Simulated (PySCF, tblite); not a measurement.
# C₂H₇F₃GeSi: geometry, infrared bands and NMR shifts

What infrared bands and NMR shifts should C₂H₇F₃GeSi (`FC(F)(F)[SiH2][CH2][GeH3]`) show?

Programs: tblite 0.8.0 and PySCF 2.14.0, with density-fitted response routines of our own. Each step states its level of theory. These are calculated values for one molecule in the gas phase, unless marked as measured. Atoms are numbered from 0 throughout.

## Step 1: The molecule as given

14 atoms, charge 0, multiplicity 1; geometry from: force field or distance geometry start.

Bonds of the start (Å): F0–C1 1.38, C1–F2 1.37, C1–F3 1.39, C1–Si4 1.86, Si4–C5 1.84, C5–Ge6 1.93, Si4–H7 1.48, Si4–H8 1.48, C5–H9 1.12, C5–H10 1.12, Ge6–H11 1.56, Ge6–H12 1.54, Ge6–H13 1.56.

## Step 2: Optimising the geometry with GFN2-xTB

Job settings and geometry (Å):

```
{"job": {"kind": "relax", "xc": "GFN2-xTB", "basis": "xTB"}, "charge": 0, "multiplicity": 1}
F     -0.998700     1.296400     1.101500
C     -1.816200     0.666000     0.185900
F     -2.246400     1.501200    -0.804900
F     -2.888000     0.172500     0.918300
Si    -0.899200    -0.772800    -0.560000
C      0.818700    -0.983900     0.072600
Ge     1.850300     0.644500     0.170500
H     -0.897200    -0.700500    -2.040600
H     -1.663900    -1.982600    -0.195300
H      1.406500    -1.684600    -0.565400
H      0.738300    -1.469400     1.075100
H      2.755800     0.588200     1.441600
H      1.008500     1.931800     0.209700
H      2.830900     0.792700    -1.031100
```

Command:

```
> OMP_NUM_THREADS=1 python probes_run.py task.json out
```

The driver reads the jobs from task.json and runs them one after another.

Standard output:

```text
step      E/eV     max force
  0    -698.52599    2.953
  1    -698.78980    1.384
  2    -698.94226    0.906
  3    -698.99849    0.535
  4    -699.02143    0.336
  5    -699.03068    0.234
  6    -699.03855    0.248
  7    -699.04428    0.235
  8    -699.04956    0.203
  9    -699.05311    0.153
 10    -699.05559    0.126
 11    -699.05776    0.165
 12    -699.06048    0.192
 13    -699.06340    0.159
 14    -699.06572    0.150
 15    -699.06733    0.097
 16    -699.06872    0.121
 17    -699.07012    0.145
 18    -699.07164    0.122
 19    -699.07329    0.128
 20    -699.07505    0.132
 21    -699.07683    0.108
 22    -699.07861    0.114
 23    -699.08032    0.107
 24    -699.08201    0.096
 25    -699.08379    0.111
 26    -699.08564    0.137
 27    -699.08762    0.148
 28    -699.08989    0.123
 29    -699.09230    0.140
 30    -699.09444    0.124
 31    -699.09629    0.101
 32    -699.09817    0.092
 33    -699.10023    0.124
 34    -699.10221    0.103
 35    -699.10377    0.083
 36    -699.10493    0.081
 37    -699.10584    0.098
 38    -699.10676    0.101
 39    -699.10798    0.094
 40    -699.10937    0.116
 41    -699.11053    0.081
 42    -699.11140    0.095
 43    -699.11209    0.063
 44    -699.11286    0.075
 45    -699.11373    0.073
 46    -699.11442    0.071
 47    -699.11479    0.052
 48    -699.11504    0.047
 49    -699.11540    0.067
 50    -699.11598    0.077
 51    -699.11668    0.072
 52    -699.11721    0.050
 53    -699.11748    0.037
 54    -699.11765    0.030
 55    -699.11785    0.037
 56    -699.11804    0.034
 57    -699.11819    0.032
 58    -699.11829    0.025
 59    -699.11837    0.024
 60    -699.11845    0.023
 61    -699.11851    0.016
 62    -699.11854    0.016
 63    -699.11856    0.017
 64    -699.11859    0.016
 65    -699.11863    0.017
 66    -699.11869    0.021
 67    -699.11876    0.024
 68    -699.11883    0.025
 69    -699.11890    0.025
 70    -699.11896    0.023
 71    -699.11903    0.023
 72    -699.11911    0.019
 73    -699.11919    0.023
 74    -699.11931    0.034
 75    -699.11951    0.049
 76    -699.11991    0.078
 77    -699.12047    0.096
 78    -699.12088    0.072
 79    -699.12091    0.088
 80    -699.12166    0.060
 81    -699.12193    0.042
 82    -699.12291    0.066
 83    -699.12358    0.101
 84    -699.12434    0.120
 85    -699.12499    0.103
 86    -699.12573    0.085
 87    -699.12633    0.043
 88    -699.12648    0.088
 89    -699.12687    0.031
 90    -699.12697    0.024
 91    -699.12710    0.022
 92    -699.12717    0.021
 93    -699.12735    0.022
 94    -699.12749    0.023
 95    -699.12764    0.027
 96    -699.12774    0.022
 97    -699.12780    0.019
 98    -699.12787    0.023
 99    -699.12797    0.035
100    -699.12815    0.047
101    -699.12840    0.055
102    -699.12867    0.043
103    -699.12891    0.038
104    -699.12913    0.044
105    -699.12948    0.053
106    -699.13032    0.080
107    -699.13176    0.167
108    -699.13203    0.324
109    -699.13544    0.211
110    -699.13505    0.354
111    -699.13959    0.217
112    -699.14448    0.144
113    -699.14977    0.164
114    -699.15163    0.382
115    -699.15609    0.198
116    -699.16000    0.129
117    -699.16892    0.197
118    -699.17558    0.334
119    -699.18612    0.322
120    -699.19157    0.127
121    -699.19316    0.280
122    -699.19649    0.126
123    -699.19856    0.137
124    -699.20279    0.101
125    -699.20524    0.086
126    -699.20670    0.067
127    -699.20742    0.048
128    -699.20779    0.049
129    -699.20803    0.040
130    -699.20829    0.037
131    -699.20851    0.033
132    -699.20869    0.026
133    -699.20883    0.035
134    -699.20896    0.032
135    -699.20910    0.028
136    -699.20925    0.033
137    -699.20942    0.034
138    -699.20958    0.036
139    -699.20974    0.031
140    -699.20991    0.032
141    -699.21009    0.029
142    -699.21025    0.022
143    -699.21036    0.029
144    -699.21044    0.029
145    -699.21050    0.031
146    -699.21055    0.026
147    -699.21059    0.018
148    -699.21063    0.013
149    -699.21065    0.010
150    -699.21067    0.008
```

Relaxation path: (not every step is listed)

```tsv
step	energy from step 0 (eV)	largest force (eV/Å)
0	0.0000	2.9527
1	-0.2638	1.3840
2	-0.4163	0.9061
3	-0.4725	0.5351
4	-0.4954	0.3365
5	-0.5047	0.2338
6	-0.5126	0.2481
7	-0.5183	0.2352
8	-0.5236	0.2035
21	-0.5508	0.1077
34	-0.5762	0.1032
47	-0.5888	0.0521
60	-0.5925	0.0235
73	-0.5932	0.0226
86	-0.5997	0.0846
99	-0.6020	0.0352
112	-0.6185	0.1437
125	-0.6793	0.0860
138	-0.6836	0.0359
145	-0.6845	0.0306
146	-0.6846	0.0255
147	-0.6846	0.0184
148	-0.6846	0.0132
149	-0.6847	0.0105
150	-0.6847	0.0081
```

Distances of close pairs at the start and the end, largest changes first:

```tsv
bond	before (Å)	after (Å)	change (Å)
C1–Si4	1.862	1.944	+0.082
Ge6–H13	1.558	1.491	-0.067
C5–Ge6	1.930	1.991	+0.061
Ge6–H11	1.562	1.502	-0.059
Ge6–H12	1.539	1.486	-0.052
C1–F3	1.389	1.343	-0.045
Si4–C5	1.843	1.885	+0.042
F0–C1	1.380	1.350	-0.030
```

The end geometry stands in the next job.

## Step 3: Infrared spectrum with GFN2-xTB

Job settings and geometry (Å):

```
{"job": {"kind": "ir", "xc": "GFN2-xTB", "basis": "xTB"}, "charge": 0, "multiplicity": 1}
F     -1.507020     0.795986     1.381654
C     -1.652508     0.596559     0.054357
F     -1.037170     1.652264    -0.536409
F     -2.963159     0.732669    -0.207479
Si    -0.878959    -1.087246    -0.533727
C      0.849263    -1.015743     0.216173
Ge     1.690359     0.788157     0.156981
H     -0.927591    -0.994941    -1.992090
H     -1.761734    -2.119852     0.007160
H      1.505048    -1.723773    -0.289849
H      0.811313    -1.321407     1.263029
H      3.134113     0.604868     0.530063
H      1.089464     1.723161     1.143518
H      1.647903     1.368824    -1.215547
```

Standard output:

```text
mode    cm-1     km/mol
  1      51.9      0.45
  2      73.7      0.70
  3      99.5      5.16
  4     146.9      0.06
  5     199.2      0.56
  6     229.3      0.46
  7     249.7      2.20
  8     386.7     47.01
  9     429.6     43.87
 10     453.3      3.78
 11     457.7      9.77
 12     470.5     16.50
 13     501.3     35.91
 14     564.2     46.08
 15     588.5     44.37
 16     654.0     11.92
 17     672.7    159.14
 18     712.1    225.47
 19     745.5    340.23
 20     761.0    224.43
 21     816.2    211.05
 22     858.0     85.55
 23     884.9     84.15
 24     991.0      6.15
 25     996.8    193.59
 26    1034.4    250.56
 27    1100.1     86.24
 28    1148.3     79.03
 29    1421.5      1.58
 30    1979.5    226.11
 31    2073.8    355.71
 32    2125.9    364.50
 33    2288.9    407.65
 34    2290.7    145.60
 35    2957.4     18.00
 36    2976.6     16.15
```

The strongest bands and the atoms that carry them (share of the mass-weighted mode):

```tsv
cm⁻¹	km/mol	atoms
712	225.5	H7 24 %, C5 22 %, H8 16 %, H9 13 %
746	340.2	H7 43 %, H8 41 %
761	224.4	H12 24 %, H13 24 %, C5 14 %, H11 14 %
1034	250.6	C1 70 %, F3 15 %, F0 11 %
1980	226.1	H11 79 %, H13 13 %
2074	355.7	H13 66 %, H11 19 %, H12 14 %
2126	364.5	H12 78 %, H13 20 %
2289	407.6	H8 68 %, H7 28 %
```

## Step 4: Nuclear shieldings: PBE0/pcSseg-1

Same as in step 3 but for these lines:

```diff
@@ -1,2 +1,2 @@
-{"job": {"kind": "ir", "xc": "GFN2-xTB", "basis": "xTB"}, "charge": 0, "multiplicity": 1}
+{"job": {"kind": "nmr", "xc": "PBE0", "basis": "pcSseg-1"}, "charge": 0, "multiplicity": 1}
 F     -1.507020     0.795986     1.381654
```

With the program's defaults for keys left out, this is: GIAO PBE0/pcSseg-1 NMR shielding, non-relativistic, gas phase.

Standard output:

```text
coarse grid: 57392 points
cycle   1  E = -2745.2624680680  dE =  2.308e-02  |g| = 1.186e+00  |ddm| = 3.371e+00
cycle   2  E = -2745.1141992293  dE =  1.483e-01  |g| = 1.508e+00  |ddm| = 1.215e+00
cycle   3  E = -2745.4192617604  dE = -3.051e-01  |g| = 1.475e-01  |ddm| = 7.757e-01
cycle   4  E = -2745.4221623231  dE = -2.901e-03  |g| = 5.713e-02  |ddm| = 9.169e-02
cycle   5  E = -2745.4224678296  dE = -3.055e-04  |g| = 6.576e-03  |ddm| = 2.970e-02
cycle   6  E = -2745.4224762869  dE = -8.457e-06  |g| = 2.201e-03  |ddm| = 8.694e-03
final grid: 119800 points
cycle   7  E = -2745.4223993297  dE =  7.563e-07  |g| = 2.935e-03  |ddm| = 4.467e-03
cycle   8  E = -2745.4223975343  dE =  1.795e-06  |g| = 4.136e-03  |ddm| = 5.514e-03
cycle   9  E = -2745.4224012980  dE = -3.764e-06  |g| = 1.813e-04  |ddm| = 3.070e-03
cycle  10  E = -2745.4224013035  dE = -5.482e-09  |g| = 3.168e-05  |ddm| = 1.684e-04
cycle  11  E = -2745.4224013037  dE = -1.905e-10  |g| = 4.494e-06  |ddm| = 2.217e-05
converged SCF energy = -2745.4224013037

GIAO shielding tensors (ppm)
atom      isotropic    diamagn.    paramagn.     s11        s22        s33       span
  0 F      243.542     476.537    -232.995    144.416    262.113    324.097    179.681
  1 C       46.056     247.641    -201.585     40.352     43.034     54.783     14.431
  2 F      231.354     477.326    -245.972    138.939    252.411    302.712    163.772
  3 F      243.587     471.093    -227.506    144.956    259.107    326.698    181.742
  4 Si     389.963     879.491    -489.527    364.017    376.862    429.010     64.992
  5 C      202.948     256.488     -53.541    198.908    201.366    208.569      9.662
  6 Ge    1553.671    2756.179   -1202.508   1487.706   1520.719   1652.588    164.882
  7 H       27.394      28.606      -1.212     24.362     25.025     32.795      8.434
  8 H       27.225      28.088      -0.862     23.526     24.949     33.201      9.675
  9 H       31.696      30.400       1.296     25.337     28.483     41.268     15.931
 10 H       31.422      31.367       0.056     26.170     27.929     40.169     14.000
 11 H       27.951      29.018      -1.067     20.753     22.487     40.613     19.860
 12 H       27.799      30.180      -2.380     20.416     24.693     38.289     17.874
 13 H       27.964      29.894      -1.930     21.155     23.733     39.004     17.849
```

Wall time 32 s (1 thread of Arm Neoverse V1, shared host); peak memory 0.77 GiB.

The references, computed at this level on geometries of the same kind, shield at (ppm): 1H TMS 31.72, 13C TMS 186.9, 29Si TMS 349.2, 19F CFCl3 170.9, 73Ge GeMe4 1331. Their shielding less the atom's gives the shift. The references are single molecules in the gas phase, so shifts against H2O, NH3, PH3, H3PO4 or CFCl3 are not on the usual liquid scales and can be off by tens of ppm. Atoms listed in one row are averaged.

```tsv
atoms	environment	σ (ppm)	δ (ppm)
C1	CF3 carbon	46.1	140.9
C5	sp3 CH2 bonded to Ge and Si	202.9	-16.0
H7, H8	hydrogen on a silicon bonded to 2 C	27.31	4.41
H11, H12, H13	hydrogen on a germanium bonded to C	27.90	3.81
H9, H10	hydrogen on an sp3 CH2 bonded to Ge and Si	31.56	0.16
F0, F2, F3	fluorine of a CF3 group	239.5	-68.5
Si4	silicon bonded to 2 C, 2 H	390.0	-40.8
Ge6	germanium bonded to C, 3 H	1554	-223
```

The run also stored atomic charges by several schemes (e):

```tsv
atoms	Mulliken	IAO	Hirshfeld	ESP fit
F0, F2, F3	-0.28	-0.29	-0.10	-0.15
C1	0.52	0.54	0.17	0.28
Si4	0.67	0.74	0.33	0.40
C5	-0.82	-0.79	-0.24	-0.50
Ge6	0.21	0.49	0.29	0.32
```

Mayer bond orders: F0–C1 0.95, C1–F2 0.93, C1–F3 0.99, C1–Si4 0.80, Si4–C5 0.93, C5–Ge6 0.92.

## Step 5: Summary of results

| quantity | value |
| --- | --- |
| strongest single infrared mode (GFN2-xTB) | 2289 cm⁻¹, 408 km/mol |
| zero-point energy (GFN2-xTB) | 49.2 kcal/mol |
| 13C shifts against TMS (PBE0/pcSseg-1) | 140.9, -16.0 ppm |
| 1H shifts against TMS (PBE0/pcSseg-1, means over atoms taken as alike) | 4.41, 3.81, 0.16 ppm |
| 19F shifts against CFCl3 (PBE0/pcSseg-1, means over atoms taken as alike) | -68.5 ppm |
| 29Si shifts against TMS (PBE0/pcSseg-1) | -40.8 ppm |
| 73Ge shifts against GeMe4 (PBE0/pcSseg-1) | -223 ppm |

In words: Relaxing lowered the energy by 0.685 eV in 150 steps; the close pair that moved most is C1–Si4, from 1.862 to 1.944 Å. All 36 modes are real, so the xTB geometry is a minimum. Unscaled tight-binding wavenumbers are off by several per cent, some by more. Its intensities can rank the bands wrongly. At PBE0/pcSseg-1: Shielding is most anisotropic at F0, F2, F3 (span 175 ppm, paramagnetic term -235 ppm). Spin-orbit coupling is left out, which matters for shieldings and couplings at and beside the heavy atoms.
